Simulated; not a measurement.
**Al3BP2: what a guessed cell relaxes into**

The task: take a trial cell of Al3BP2 to zero force and stress.

Method: DFT PBE, scalar-relativistic, plane waves, PAW.

1 further run of the same task is left out (it didn't finish).

### Step 1. Starting point

The structure is trigonal, space group R-3m (No. 166). The conventional cell has a = 5.145 Å, b = 5.145 Å, c = 12.203 Å, α = 90.00°, β = 90.00°, γ = 120.00°. Al (site symmetry 2/m) is surrounded by 2 B at 2.52 Å and 4 Al at 2.57 Å and 6 P at 2.94 to 2.99 Å. Around B (site symmetry -3m) lie 6 Al at 2.52 Å. P (site symmetry 3m) is surrounded by 9 Al at 2.94 to 2.99 Å and 3 B at 3.01 Å.

Structure file:

```cif
data_structure
_symmetry_space_group_name_H-M 'R-3m:H'
_symmetry_Int_Tables_number 166
_cell_length_a 5.1451
_cell_length_b 5.1451
_cell_length_c 12.2025
_cell_angle_alpha 90.000
_cell_angle_beta 90.000
_cell_angle_gamma 120.000
_cell_volume 279.75
loop_
_atom_site_label
_atom_site_type_symbol
_atom_site_symmetry_multiplicity
_atom_site_Wyckoff_symbol
_atom_site_fract_x
_atom_site_fract_y
_atom_site_fract_z
_atom_site_occupancy
Al1 Al 9 d 0.83333 0.16667 0.16667 1
B1 B 3 a 0.00000 0.00000 0.00000 1
P1 P 6 c 0.33333 0.66667 0.29214 1
```

Recipe of the guess: species swapped into a database cell of Ta2MnV3 (R-3m, No. 166), with P on the Ta sites, B on the Mn sites and Al on the V sites. Lengths come from tabulated atomic sizes and are only a guess.

### Step 2. A first look at the guess

Contents of input.yaml:

```yaml
crystal:
  lattice:
    - [2.57253679, 1.48525481, 4.06751064]
    - [-2.57253679, 1.48525481, 4.06751064]
    - [0.0, -2.97050961, 4.06751064]
  atoms:
    - { symbol: Al, position: [0.0, 0.5, 0.0] }
    - { symbol: Al, position: [0.5, 0.0, 0.0] }
    - { symbol: Al, position: [0.0, 0.0, 0.5] }
    - { symbol: B, position: [0.0, 0.0, 0.0] }
    - { symbol: P, position: [0.62547439, 0.62547439, 0.62547439] }
    - { symbol: P, position: [0.37452561, 0.37452561, 0.37452561] }
basis:
  ecutwfc: 420
kpoints:
  mp_grid: { grid: [6, 6, 6] }
hamiltonian:
  xc: pbe
scf:
  occupations: { method: gaussian, width: 0.1 }
  lower_state_search: "off"
output:
  forces: true
  stress: true
  eigenvalues: true
```

Run with:

```bash
$ dft run input.yaml --threads 1 --pin off --max-ram 2560MiB --backend cpu --events-out ev --progress --plain --runs-dir out
```

Log, shortened:

```text
Warning: RAYON_NUM_THREADS=1 ignored (pool sized by the plan → 1); use --threads N
[...]
Pseudopotentials: kind: paw
Pseudopotential: Al, paw, valence charge 3, recommended cutoff 420 eV (normal), Al.paw
Pseudopotential: B, paw, valence charge 3, recommended cutoff 420 eV (normal), B.paw
Pseudopotential: P, paw, valence charge 5, recommended cutoff 420 eV (normal), P.paw
Functional definition: PBE
[...]
Crystal: 6 atoms, lattice volume = 93.249 Å³
Basis set: ecut = 420 eV, 1843 PW (Γ), exchange–correlation on 72×72×72 points (8 copies of the dense FFT grid, shifted against one another)
Bands: 17, of which v1, the nominal top of the filled ones, is band 11 counted from 1 (10 counted from 0)
Symmetry: 12 space group operations
Space group: R-3m (ITA 166), of the structure as read, at distance tolerance 4.5e-5 Å
k-points: 32 of 216
[...]
SCF iter   1: F=—  HF=-3275.446593 eV  |F-HF|=—  |Δ(HF+E_count)|=         —  Δρ=3.51e-3  dr2=1.65e-2  ethr=1.77e-3  ⟨swp⟩=7.5  Hψ=3614  notcnv=0
[...]
SCF iter   6: F=-3275.443661 eV  HF=-3275.443661 eV  |F-HF|=4.25e-10  |Δ(HF+E_count)|=   5.01e-8  Δρ=2.37e-6  dr2=4.05e-9  ethr=4.55e-10  ⟨swp⟩=7.7  Hψ=2837  notcnv=0
[...]
SCF converged after 6 iterations
Free energy (F): -3275.443661 eV
[...]
E sigma→0 (E₀):  -3275.436343 eV
Entropy (-TS):   -0.014636 eV (-2.439 meV/atom)
Fermi energy:    8.087323 eV
[...]
--- Forces (eV/Å), atoms counted from 1 ---
  atom   1  Al     0.00000000    -0.00000000     0.00000000
  atom   2  Al     0.00000000     0.00000000    -0.00000000
  atom   3  Al    -0.00000000     0.00000000     0.00000000
  atom   4  B     -0.00000000     0.00000000     0.00000000
  atom   5  P     -0.00000000    -0.00000000    -0.16157664
  atom   6  P      0.00000000     0.00000000     0.16157664
[...]
--- Stress (GPa, compression-positive) ---
        0.626650       0.000000      -0.000000
        0.000000       0.626650      -0.000000
       -0.000000      -0.000000     -17.696609
  P = ⅓ Tr σ = -5.4811 GPa (-54.811 kbar)
--- Band table (eV; the first three rows and the last of 32) ---
  k-point 0: bands = ["-5.0101", "-0.3115", "1.2184", "3.8362", "4.0040", "4.0040", "4.0685", "4.2074", "4.4967", "4.4967", "5.5029", "7.4656", "7.4656", "7.5489", "7.5489", "12.0950", "12.0950"]
[...]
```

Wall time 4.4 s (1 thread of Intel Xeon at 2.70GHz, shared host); peak memory 0.38 GiB.

The probe gives pressure -5.5 GPa, largest force 0.16 eV/Å, gap on this mesh none (metal). A guess like this is first relaxed loosely on the coarse mesh.

### Step 3. Coarse relaxation

Edit input.yaml of step 2 so:

```diff
@@ -25 +25,6 @@
   eigenvalues: true
+relax:
+  adjacent_minimum: "off"
+  f_tol: 0.04
+  max_steps: 70
+  cell: { stress_tol: 0.4 }
```

Run with:

```bash
$ dft run input.yaml --threads 1 --pin off --max-ram 2560MiB --backend cpu --events-out ev --progress --plain --runs-dir out
```

Log:

```text
Warning: RAYON_NUM_THREADS=1 ignored (pool sized by the plan → 1); use --threads N
Engine: dft, x86_64-unknown-linux-gnu
[... 5 set-up lines as earlier in the session ...]
  parameter kappa = 0.804
  parameter beta = 0.06672455060314922
  exchange = pbe_x(kappa = kappa, mu = beta*pi^2/3)
  correlation = pbe_c(beta = beta)
Crystal: 6 atoms, lattice volume = 93.249 Å³
Basis set: ecut = 420 eV, 1843 PW (Γ), exchange–correlation on 72×72×72 points (8 copies of the dense FFT grid, shifted against one another)
Bands: 17, of which v1, the nominal top of the filled ones, is band 11 counted from 1 (10 counted from 0)
[... 2 set-up lines as earlier in the session ...]
k-points: 32 of 216
Non-local potential: Al, projectors of the file, l = 0: 2, l = 1: 2, l = 2: 1
Non-local potential: B, projectors of the file, l = 0: 2, l = 1: 2, l = 2: 1
Non-local potential: P, projectors of the file, l = 0: 2, l = 1: 2, l = 2: 2
PAW form: soft (Blöchl's): semilocal exchange-correlation on the pseudo side does not see the compensation charge
PAW one-centre angular grid: Al, 110 points (default); XC on 64 Gauss nodes
PAW one-centre angular grid: B, 110 points (default); XC on 64 Gauss nodes
PAW one-centre angular grid: P, 110 points (default); XC on 64 Gauss nodes
Initial density: superposition of atomic densities (neutral atoms: chi_scale 0, normalization atom), corrected by the library's trained network
Initial wavefunctions: pseudopotential atomic-orbital guess
Functional: x = pbe(κ = 0.804, μ = 0.2195149727645171), c = pbe(β = 0.06672455060314922)
SCF iter   1: F=—  HF=-3275.446592 eV  |F-HF|=—  |Δ(HF+E_count)|=         —  Δρ=3.51e-3  dr2=1.65e-2  ethr=1.77e-3  ⟨swp⟩=7.5  Hψ=3616  notcnv=0
preconditioner: auto → Kerker (q_TF=auto, 2.145 Å⁻¹)  [metal: Δε(μ)=0.030 eV  Ē_g=7.102 eV  σ=0.100 eV  W_gap=0.17  n_scr=14 (ndim 8)  ℏωp=18.0 eV  f_vac=0.000  D(μ)=2.84/eV (n_scr^D=14)]
SCF iter   2: F=—  HF=-3275.444106 eV  |F-HF|=—  |Δ(HF+E_count)|=   2.49e-3  Δρ=1.67e-3  dr2=2.54e-3  ethr=7.49e-5  ⟨swp⟩=1.3  Hψ=813  notcnv=0
SCF iter   3: F=—  HF=-3275.443684 eV  |F-HF|=—  |Δ(HF+E_count)|=   4.22e-4  Δρ=5.24e-4  dr2=3.01e-4  ethr=1.16e-5  ⟨swp⟩=2.0  Hψ=865  notcnv=0
SCF iter   4: F=—  HF=-3275.443615 eV  |F-HF|=—  |Δ(HF+E_count)|=   6.89e-5  Δρ=7.15e-5  dr2=5.00e-6  ethr=1.37e-6  ⟨swp⟩=2.1  Hψ=876  notcnv=0
SCF iter   5: F=—  HF=-3275.443661 eV  |F-HF|=—  |Δ(HF+E_count)|=   4.61e-5  Δρ=1.95e-5  dr2=2.70e-7  ethr=2.27e-8  ⟨swp⟩=2.1  Hψ=878  notcnv=0
SCF iter   6: F=-3275.443661 eV  HF=-3275.443661 eV  |F-HF|=4.20e-10  |Δ(HF+E_count)|=   5.02e-8  Δρ=2.37e-6  dr2=4.05e-9  ethr=4.55e-10  ⟨swp⟩=7.6  Hψ=2828  notcnv=0
SCF 1 converged in 6 iterations: F = -3275.443661 eV  dr2 = 4.05e-9
relax step   1: F+E_penalty+E_count = -3275.44366138 eV  Δ(F+E_penalty+E_count) = +0.000e0 eV  max|allowed force component| = 1.616e-1 eV/Å  Δτ_max = 0.0000 Å  P = -5.481 GPa  Ω = 93.249 Å³  (6 SCF iters, dr2 threshold 1.00e-7 eV, accepted)
Crystal: 6 atoms, lattice volume = 89.465 Å³
Basis set: ecut = 420 eV, 1729 PW (Γ), exchange–correlation on 72×72×72 points (8 copies of the dense FFT grid, shifted against one another)
Initial density: handed on by an earlier stage of this run
Initial wavefunctions: those handed on with the density
iter 1 solved again at ethr=5.25e-4 eV; its pass at ethr=3.10e-3 eV (dr2=1.16e-1 eV) is discarded
SCF iter   1: F=—  HF=-3275.953353 eV  |F-HF|=—  |Δ(HF+E_count)|=         —  Δρ=7.31e-3  dr2=1.15e-1  ethr=5.25e-4  ⟨swp⟩=1.0  Hψ=4124  notcnv=0
preconditioner: auto → Kerker (q_TF=auto, 2.159 Å⁻¹)  [metal: Δε(μ)=0.037 eV  Ē_g=7.348 eV  σ=0.100 eV  W_gap=0.20  n_scr=14 (ndim 8)  ℏωp=18.4 eV  f_vac=0.000  D(μ)=3.42/eV (n_scr^D=26)]
SCF iter   2: F=—  HF=-3275.929962 eV  |F-HF|=—  |Δ(HF+E_count)|=   2.34e-2  Δρ=2.56e-3  dr2=1.03e-2  ethr=5.22e-4  ⟨swp⟩=2.4  Hψ=774  notcnv=0
SCF iter   3: F=—  HF=-3275.927491 eV  |F-HF|=—  |Δ(HF+E_count)|=   2.47e-3  Δρ=9.77e-4  dr2=1.01e-3  ethr=4.68e-5  ⟨swp⟩=2.1  Hψ=771  notcnv=0
SCF iter   4: F=—  HF=-3275.927206 eV  |F-HF|=—  |Δ(HF+E_count)|=   2.85e-4  Δρ=1.94e-4  dr2=3.30e-5  ethr=4.59e-6  ⟨swp⟩=2.0  Hψ=766  notcnv=0
SCF iter   5: F=—  HF=-3275.927240 eV  |F-HF|=—  |Δ(HF+E_count)|=   3.40e-5  Δρ=2.75e-5  dr2=6.70e-7  ethr=1.50e-7  ⟨swp⟩=2.1  Hψ=848  notcnv=0
SCF iter   6: F=-3275.927240 eV  HF=-3275.927240 eV  |F-HF|=5.88e-9  |Δ(HF+E_count)|=   1.81e-7  Δρ=2.98e-6  dr2=1.05e-8  ethr=2.73e-9  ⟨swp⟩=5.7  Hψ=2506  notcnv=0
SCF 2 converged in 6 iterations: F = -3275.927240 eV  dr2 = 1.05e-8
relax step   2: F+E_penalty+E_count = -3275.92724018 eV  Δ(F+E_penalty+E_count) = -4.836e-1 eV  max|allowed force component| = 2.194e-1 eV/Å  Δτ_max = 0.0235 Å  P = -3.941 GPa  Ω = 89.465 Å³  energy of the carried Pulay correction = +1.356e-3 eV  (6 SCF iters, dr2 threshold 6.00e-7 eV, accepted)
Crystal: 6 atoms, lattice volume = 86.141 Å³
Basis set: ecut = 420 eV, 1663 PW (Γ), exchange–correlation on 72×72×72 points (8 copies of the dense FFT grid, shifted against one another)
iter 1 solved again at ethr=6.67e-4 eV; its pass at ethr=3.10e-3 eV (dr2=1.47e-1 eV) is discarded
SCF iter   1: F=—  HF=-3276.442350 eV  |F-HF|=—  |Δ(HF+E_count)|=         —  Δρ=8.40e-3  dr2=1.47e-1  ethr=6.67e-4  ⟨swp⟩=1.0  Hψ=4118  notcnv=0
preconditioner: auto → Kerker (q_TF=auto, 2.173 Å⁻¹)  [metal: Δε(μ)=0.071 eV  Ē_g=7.628 eV  σ=0.100 eV  W_gap=0.36  n_scr=14 (ndim 8)  ℏωp=18.8 eV  f_vac=0.000  D(μ)=2.01/eV (n_scr^D=14)]
SCF iter   2: F=—  HF=-3276.412697 eV  |F-HF|=—  |Δ(HF+E_count)|=   2.97e-2  Δρ=2.58e-3  dr2=1.12e-2  ethr=6.67e-4  ⟨swp⟩=2.6  Hψ=792  notcnv=0
preconditioner: auto → none  [insulator: Δε(μ)=0.117 eV  Ē_g=7.625 eV  σ=0.100 eV  W_gap=0.55  n_scr=14 (ndim 8)  ℏωp=18.8 eV  f_vac=0.000  D(μ)=1.63/eV (n_scr^D=14)  ε∞_Penn≈7.1]
SCF iter   3: F=—  HF=-3276.409699 eV  |F-HF|=—  |Δ(HF+E_count)|=   3.00e-3  Δρ=7.24e-4  dr2=4.19e-4  ethr=5.07e-5  ⟨swp⟩=2.7  Hψ=851  notcnv=0
SCF iter   4: F=—  HF=-3276.409636 eV  |F-HF|=—  |Δ(HF+E_count)|=   6.32e-5  Δρ=1.99e-4  dr2=4.35e-5  ethr=1.91e-6  ⟨swp⟩=2.6  Hψ=896  notcnv=0
SCF iter   5: F=—  HF=-3276.409624 eV  |F-HF|=—  |Δ(HF+E_count)|=   1.17e-5  Δρ=4.63e-5  dr2=2.09e-6  ethr=1.98e-7  ⟨swp⟩=2.1  Hψ=816  notcnv=0
SCF iter   6: F=-3276.409624 eV  HF=-3276.409624 eV  |F-HF|=2.27e-8  |Δ(HF+E_count)|=   2.68e-7  Δρ=1.19e-5  dr2=6.30e-8  ethr=2.73e-9  ⟨swp⟩=5.9  Hψ=2696  notcnv=0
SCF 3 converged in 6 iterations: F = -3276.409624 eV  dr2 = 6.30e-8
relax step   3: F+E_penalty+E_count = -3276.40962400 eV  Δ(F+E_penalty+E_count) = -4.824e-1 eV  max|allowed force component| = 8.958e-2 eV/Å  Δτ_max = 0.0334 Å  P = -1.977 GPa  Ω = 86.141 Å³  energy of the carried Pulay correction = +2.594e-3 eV  (6 SCF iters, dr2 threshold 6.00e-7 eV, accepted)
[... from here on, the SCF cycles and remarks between the steps are left out ...]
relax step   4: F+E_penalty+E_count = -3276.79975953 eV  Δ(F+E_penalty+E_count) = -3.901e-1 eV  max|allowed force component| = 5.413e-2 eV/Å  Δτ_max = 0.0046 Å  P = +0.171 GPa  Ω = 84.089 Å³  energy of the carried Pulay correction = +3.382e-3 eV  (6 SCF iters, dr2 threshold 6.00e-7 eV, accepted)
relax step   5: F+E_penalty+E_count = -3277.17188922 eV  Δ(F+E_penalty+E_count) = -3.721e-1 eV  max|allowed force component| = 7.664e-2 eV/Å  Δτ_max = 0.0003 Å  P = +3.106 GPa  Ω = 82.866 Å³  energy of the carried Pulay correction = +3.860e-3 eV  (6 SCF iters, dr2 threshold 6.00e-7 eV, accepted)
relax step   6: F+E_penalty+E_count = -3277.51670255 eV  Δ(F+E_penalty+E_count) = -3.448e-1 eV  max|allowed force component| = 1.044e-1 eV/Å  Δτ_max = 0.0192 Å  P = -0.351 GPa  Ω = 87.490 Å³  energy of the carried Pulay correction = +2.086e-3 eV  (6 SCF iters, dr2 threshold 6.00e-7 eV, accepted)
relax step   7: F+E_penalty+E_count = -3278.14153934 eV  Δ(F+E_penalty+E_count) = -6.248e-1 eV  max|allowed force component| = 2.257e-1 eV/Å  Δτ_max = 0.0491 Å  P = +0.980 GPa  Ω = 87.500 Å³  energy of the carried Pulay correction = +2.082e-3 eV  (6 SCF iters, dr2 threshold 6.00e-7 eV, accepted)
relax step   8: F+E_penalty+E_count = -3278.64424111 eV  Δ(F+E_penalty+E_count) = -5.027e-1 eV  max|allowed force component| = 8.095e-1 eV/Å  Δτ_max = 0.0079 Å  P = +5.000 GPa  Ω = 86.667 Å³  energy of the carried Pulay correction = +2.395e-3 eV  (6 SCF iters, dr2 threshold 6.00e-7 eV, accepted)
relax step   9: F+E_penalty+E_count = -3278.68894343 eV  Δ(F+E_penalty+E_count) = -4.470e-2 eV  max|allowed force component| = 9.002e-1 eV/Å  Δτ_max = 0.1146 Å  P = -0.210 GPa  Ω = 91.600 Å³  energy of the carried Pulay correction = +5.839e-4 eV  (6 SCF iters, dr2 threshold 6.00e-7 eV, accepted)
relax step  10: F+E_penalty+E_count = -3278.73044759 eV  Δ(F+E_penalty+E_count) = -4.150e-2 eV  max|allowed force component| = 6.898e-2 eV/Å  Δτ_max = 0.0620 Å  P = -0.276 GPa  Ω = 91.342 Å³  energy of the carried Pulay correction = +6.763e-4 eV  (5 SCF iters, dr2 threshold 6.00e-7 eV, accepted)
relax step  11: F+E_penalty+E_count = -3278.73096089 eV  Δ(F+E_penalty+E_count) = -5.133e-4 eV  max|allowed force component| = 8.642e-4 eV/Å  Δτ_max = 0.0043 Å  P = -0.013 GPa  Ω = 91.092 Å³  energy of the carried Pulay correction = +7.661e-4 eV  (4 SCF iters, dr2 threshold 2.97e-7 eV, accepted)
relax step  12: F+E_penalty+E_count = -3278.81545260 eV  Δ(F+E_penalty+E_count) = -8.449e-2 eV  max|allowed force component| = 1.081e-2 eV/Å  Δτ_max = 0.0000 Å  P = +0.763 GPa  Ω = 91.092 Å³  stress off target by 1.17e0 GPa  SCF on the basis re-selected at this cell (its energy is not comparable with the rows above)  (5 SCF iters)
relax step  13: F+E_penalty+E_count = -3278.81970698 eV  Δ(F+E_penalty+E_count) = -4.254e-3 eV  max|allowed force component| = 6.271e-2 eV/Å  Δτ_max = 0.0065 Å  P = +0.094 GPa  Ω = 92.191 Å³  energy of the carried Pulay correction = -3.523e-4 eV  (5 SCF iters, dr2 threshold 6.00e-7 eV, accepted)
relax step  14: F+E_penalty+E_count = -3278.82024405 eV  Δ(F+E_penalty+E_count) = -5.371e-4 eV  max|allowed force component| = 1.356e-3 eV/Å  Δτ_max = 0.0009 Å  P = -0.012 GPa  Ω = 92.156 Å³  energy of the carried Pulay correction = -3.472e-4 eV  (4 SCF iters, dr2 threshold 6.00e-7 eV, accepted)
iter 1 solved again at ethr=9.41e-7 eV; its pass at ethr=3.10e-3 eV (dr2=2.07e-4 eV) is discarded
SCF iter   1: F=—  HF=-3278.820522 eV  |F-HF|=—  |Δ(HF+E_count)|=         —  Δρ=1.66e-5  dr2=1.00e-7  ethr=9.41e-7  ⟨swp⟩=3.2  Hψ=5546  notcnv=0
eigensolver tolerance schedule: the retry pair's looser diagonalisation over-reported the residual by 2063.55 of it (diagonalisation noise at 1.68 of the residual, at the tolerance the schedule requests for it); recorded, not acted on — ethr = c·dr2/N_el stays at c = 1.0e-1
preconditioner: auto → Resta (q_TF=auto, 2.149 Å⁻¹)  ε∞=6.1  [insulator: Δε(μ)=0.109 eV  Ē_g=8.047 eV  σ=0.100 eV  W_gap=0.56  n_scr=18 (ndim 8)  ℏωp=18.1 eV  f_vac=0.000  D(μ)=2.41/eV (n_scr^D=18)  ε∞_Penn≈6.1]
SCF iter   2: F=—  HF=-3278.820634 eV  |F-HF|=—  |Δ(HF+E_count)|=   1.13e-4  Δρ=8.83e-6  dr2=2.97e-8  ethr=4.56e-10  ⟨swp⟩=2.8  Hψ=1000  notcnv=0
SCF iter   3: F=-3278.820635 eV  HF=-3278.820635 eV  |F-HF|=3.06e-9  |Δ(HF+E_count)|=   7.05e-8  Δρ=2.17e-6  dr2=2.49e-9  ethr=1.75e-11  ⟨swp⟩=5.8  Hψ=3170  notcnv=0
SCF 15 converged in 3 iterations: F = -3278.820635 eV  dr2 = 2.49e-9
relax step  15: F+E_penalty+E_count = -3278.82063452 eV  Δ(F+E_penalty+E_count) = -3.905e-4 eV  max|allowed force component| = 1.480e-3 eV/Å  Δτ_max = 0.0000 Å  P = -0.006 GPa  Ω = 92.156 Å³  stress off target by 6.42e-2 GPa  SCF on the basis re-selected at this cell (its energy is not comparable with the rows above)  (3 SCF iters)
basis re-selected at this cell: Δ(F+E_penalty+E_count) = -3.905e-4 eV, ΔP = +0.006 GPa vs the last step (what re-selecting the basis moved, of the pressure what is left beyond the Pulay correction that the steps carried, after the strain that the cell walked since its last selection, with what the two solves' SCF thresholds leave and, on support functions, any second-order correction that the steps lacked; it is no measure of the basis error at this ecutwfc). This SCF's stress stands 6.42e-2 GPa from its target on what of the cell is left free (relax.cell.stress_tol is 4.00e-1 GPa) and its largest allowed force component is 1.48e-3 eV/Å (relax.f_tol is 4.00e-2 eV/Å): within both
SCF converged after 3 iterations
Free energy (F): -3278.820635 eV
Harris-Foulkes:  -3278.820635 eV  (|F-HF|=3.06e-9)
Internal energy: -3278.808568 eV  (E = F + TS)
E sigma→0 (E₀):  -3278.814601 eV
Entropy (-TS):   -0.012067 eV (-2.011 meV/atom)
Fermi energy:    8.128303 eV
--- Per-component energies (eV) ---
  E_band       = 60.098637
  E_kinetic    = 257.503636
  E_local      = -120.849686  (includes V_loc(G=0)·N_el)
  E_nonlocal   = 110.065294
  E_hartree    = 44.328251
  E_xc         = -274.554066
  E_vxc        = -246.987474  (∫ρ·V_xc dr)
  E_paw        = -2618.818317  (= ΣΔE_a)
  E_vpaw       = -28.289926  (= ΣTr[D̂ρ^β])
  E_aug_tail   = -0.000003  (compensation charges beyond the density's cutoff)
  E_ewald      = -676.483678
  E_smearing   = -0.012067  (= −TS)
  E_closure    = 0.000000  (closes the sum)
  Σ components = -3278.820635   (vs F -3278.820635, Δ=0.00e0)
--- Forces (eV/Å), atoms counted from 1 ---
  atom   1  Al     0.00000000    -0.00000000     0.00000000
  atom   2  Al     0.00000000     0.00000000     0.00000000
  atom   3  Al     0.00000000     0.00000000     0.00000000
  atom   4  B      0.00000000     0.00000000     0.00000000
  atom   5  P      0.00000000     0.00000000     0.00147979
  atom   6  P      0.00000000    -0.00000000    -0.00147979
  max |Σ_I F_I| component: 4.63e-18 eV/Å
--- Stress (GPa, compression-positive) ---
        0.023074      -0.000000      -0.000000
        0.000000       0.023074      -0.000000
       -0.000000      -0.000000      -0.064249
  P = ⅓ Tr σ = -0.0060 GPa (-0.060 kbar)
--- Band table (eV; the first three rows and the last of 32) ---
  k-point 0: bands = ["-5.6272", "-1.1804", "-0.6141", "3.5096", "3.5096", "3.8149", "3.8149", "4.4171", "5.6691", "6.9484", "6.9484", "9.7692", "9.8113", "9.8113", "10.4275", "10.4275", "11.6531"]
  k-point 1: bands = ["-5.4917", "-1.6950", "-0.2537", "2.6670", "3.6355", "3.7649", "3.9940", "5.2846", "6.0944", "6.2663", "6.7799", "8.3335", "9.8380", "10.6201", "10.8441", "11.2735", "11.4096"]
  k-point 2: bands = ["-5.1432", "-2.5182", "0.3276", "2.0828", "3.2248", "3.9859", "4.4632", "4.7474", "6.2381", "6.7627", "7.0004", "7.3859", "9.8207", "10.5449", "10.8431", "11.7615", "11.9730"]
  k-point 31: bands = ["-4.0403", "-2.0564", "0.1548", "0.1902", "2.1607", "2.1607", "2.2550", "2.2550", "7.5498", "9.5078", "9.5078", "10.6293", "12.8173", "12.8173", "12.8280", "13.5729", "13.5729"]
--- Relaxed structure (13 steps of the walk, 13 accepted, 2 SCFs on fresh bases) ---
  F+E_penalty+E_count = -3278.82063452 eV   max|allowed force component| = 1.480e-3 eV/Å   (the final SCF, on the basis selected at the relaxed cell)
  cell:  # Å, volume = 92.1560 Å³
    - [3.106487547777954, 1.793531423073394, 2.756728212086457]
    - [-3.106487547777954, 1.793531423073394, 2.756728212086457]
    - [4.739330009440002e-33, -3.5870628427580717, 2.756728214291161]
  atoms:
    - { symbol: Al, position: [0.0, 0.5000000000000001, 0.0] }
    - { symbol: Al, position: [0.5000000000000001, 0.0, 0.0] }
    - { symbol: Al, position: [0.0, 0.0, 0.5000000000000001] }
    - { symbol: B, position: [-2.0065425107955662e-19, -2.006542510795556e-19, -2.0065425169773576e-19] }
    - { symbol: P, position: [0.6299712644815114, 0.6299712644815114, 0.6299712644815115] }
    - { symbol: P, position: [0.37002873551848875, 0.37002873551848875, 0.3700287355184888] }
```

Wall time 83 s (1 thread of Intel Xeon at 2.70GHz, shared host); peak memory 0.41 GiB.

Step by step:

| step | E - E(step 1) (eV/cell) | largest force component (eV/Å) | pressure (GPa) | volume (Å³) |
| --- | --- | --- | --- | --- |
| 1 | 0.0000 | 0.1616 | -5.48 | 93.25 |
| 2 | -0.4836 | 0.2194 | -3.94 | 89.47 |
| 3 | -0.9660 | 0.0896 | -1.98 | 86.14 |
| 4 | -1.3561 | 0.0541 | 0.17 | 84.09 |
| 5 | -1.7282 | 0.0766 | 3.11 | 82.87 |
| 6 | -2.0730 | 0.1044 | -0.35 | 87.49 |
| 7 | -2.6979 | 0.2257 | 0.98 | 87.50 |
| 8 | -3.2006 | 0.8095 | 5.00 | 86.67 |
| 9 | -3.2453 | 0.9002 | -0.21 | 91.60 |
| 10 | -3.2868 | 0.0690 | -0.28 | 91.34 |
| 11 | -3.2873 | 0.0009 | -0.01 | 91.09 |
| 12 | -3.3718 | 0.0108 | 0.76 | 91.09 |
| 13 | -3.3760 | 0.0627 | 0.09 | 92.19 |
| 14 | -3.3766 | 0.0014 | -0.01 | 92.16 |
| 15 | -3.3770 | 0.0015 | -0.01 | 92.16 |

Step 1 is the start. Steps 12, 15 each repeat the geometry before them on a plane-wave basis chosen anew, so the energy can jump there without any move.

Lengths and angles in the start's conventional setting:

|  | before | after | change |
| --- | --- | --- | --- |
| a (Å) | 5.145 | 6.213 | +20.8 % |
| b (Å) | 5.145 | 6.213 | +20.8 % |
| c (Å) | 12.203 | 8.270 | -32.2 % |
| volume (Å³/atom) | 15.54 | 15.36 | -1.2 % |
| shortest distance (Å) | 2.518 | 2.150 | -14.6 % |
| space group (0.01 Å) | R-3m | R-3m | same |

Forces and stress were held to the start's 12 operations: a distortion of lower symmetry was not tested.

(Continued in part 2 of 2.)
